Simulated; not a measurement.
# Ga2SbN: the cost of one run

Method: DFT PBEsol, scalar-relativistic, plane waves, PAW.

1 further run of the same task is left out (set aside as unsound or not needed).

### Step 1. The system as given

It takes space group P3m1 (No. 156, trigonal). Conventional cell: a = 3.150 Å, b = 3.150 Å, c = 8.626 Å, α = 90.00°, β = 90.00°, γ = 120.00°. Ga (site symmetry 3m) is surrounded by 1 N at 1.99 Å. Ga (site symmetry 3m) is surrounded by 3 N at 1.94 Å. Around Sb (site symmetry 3m) lie 1 Ga at 2.71 Å. N (site symmetry 3m) has 4 Ga at 1.94 to 1.99 Å as nearest neighbours.

Structure file:

```
CELL_PARAMETERS angstrom
3.15012 0.00000 0.00000
-1.57506 2.72808 0.00000
0.00000 0.00000 8.62580
ATOMIC_POSITIONS crystal
Ga 0.33333 0.66667 0.14744
Ga 0.66667 0.33333 0.45490
Sb 0.66667 0.33333 0.76953
N 0.33333 0.66667 0.37813
```

This is a trial structure built by rule; it need not be a known or stable form of this composition.

It is the result of an earlier relaxation at this level (volume 18.53 Å³/atom; gap on the mesh: none (metal)).

It is a trial structure (swap of N by Sb on half of its sites in GaN), so another structure or a mixture of phases may lie lower.

### Step 2. Band transport

Input file input.yaml:

```yaml
crystal:
  lattice:
    - [3.1501176101, 0.0, 0.0]
    - [-1.5750588051, 2.7280818752, 0.0]
    - [0.0, 0.0, 8.6258008007]
  atoms:
    - { symbol: Ga, position: [0.3333333333, 0.6666666667, 0.1474361364] }
    - { symbol: Ga, position: [0.6666666667, 0.3333333333, 0.4549011196] }
    - { symbol: Sb, position: [0.6666666667, 0.3333333333, 0.769531442] }
    - { symbol: "N", position: [0.3333333333, 0.6666666667, 0.378131302] }
basis:
  ecutwfc: 420
kpoints:
  mp_grid: { grid: [12, 12, 6] }
hamiltonian:
  xc: pbesol
scf:
  occupations: { method: fermi_dirac, width: 0.15 }
output:
  eigenvalues: true
  states_by_energy: {}
checkpoint:
  read: start.run
  write: ck
  compress: false
  write_wavefunctions: false
  write_every: 100000
```

Launch:

```sh
dft run input.yaml --threads 2 --pin off --max-ram 6144MiB --backend cpu --events-out ev --progress --plain --runs-dir out
```

**Question.** How long does this run take on 2 threads of Intel Xeon Platinum 8259CL at 2.50GHz (Skylake/Cascade Lake), shared host, and how much memory does it need?

About 14 min, with a peak of 1.5 GiB.
